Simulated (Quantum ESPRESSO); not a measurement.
## SiTe in Quantum ESPRESSO: the effect of target pressure

Crystal: SiTe.

```
Si Te
1.0
     3.76795    0.00000    0.00000
     0.00000    3.76795    0.00000
     0.00000    0.00000    3.76795
Si Te
1 1
Direct
  0.00000 0.00000 0.00000
  0.50000 0.50000 0.50000
```

The cell was built by a generator and needn't be a form met in nature.

Alike in all runs:

```yaml
Program: Quantum ESPRESSO 7.5
Task: phonons
Functional: LDA
Potentials_or_basis: PseudoDojo 0.4.1 SR LDA standard
Cutoff: 1088 eV
Density_cutoff: 4354 eV
k_mesh: 6 × 6 × 6, shifted
Occupations: fermi-dirac, width 0.05 eV
Spin: no spin polarisation
```

Each run relaxes the cell or the atoms first.

Problem. One run gave: relaxed volume 20.73 Å³/atom; highest phonon frequency 81 cm⁻¹. Which target pressure did it use?
A. 10 GPa
B. 40 GPa
C. 20 GPa
D. 5 GPa
E. 0 GPa

Solution. E.

```csv
target pressure,relaxed volume (Å³/atom),highest phonon frequency (cm⁻¹)
0 GPa,20.73,81
5 GPa,19.59,116
10 GPa,18.73,142
20 GPa,17.44,181
40 GPa,15.66,249
```

Caveats: the mesh is thin for the phonons of a metal; the volume moved by over 15 % at a fixed basis, so the end points are rough; the cell is more than 3 GPa from zero pressure, which shifts response properties (some runs).

Cost: 5 timed runs behind this (LDA phonon) took 5.9 to 10 min of wall time each (median 9.3 min), on one thread of Intel Xeon at 2.5 GHz (Skylake/Cascade Lake). The hosts were shared with other jobs, which can slow a run.
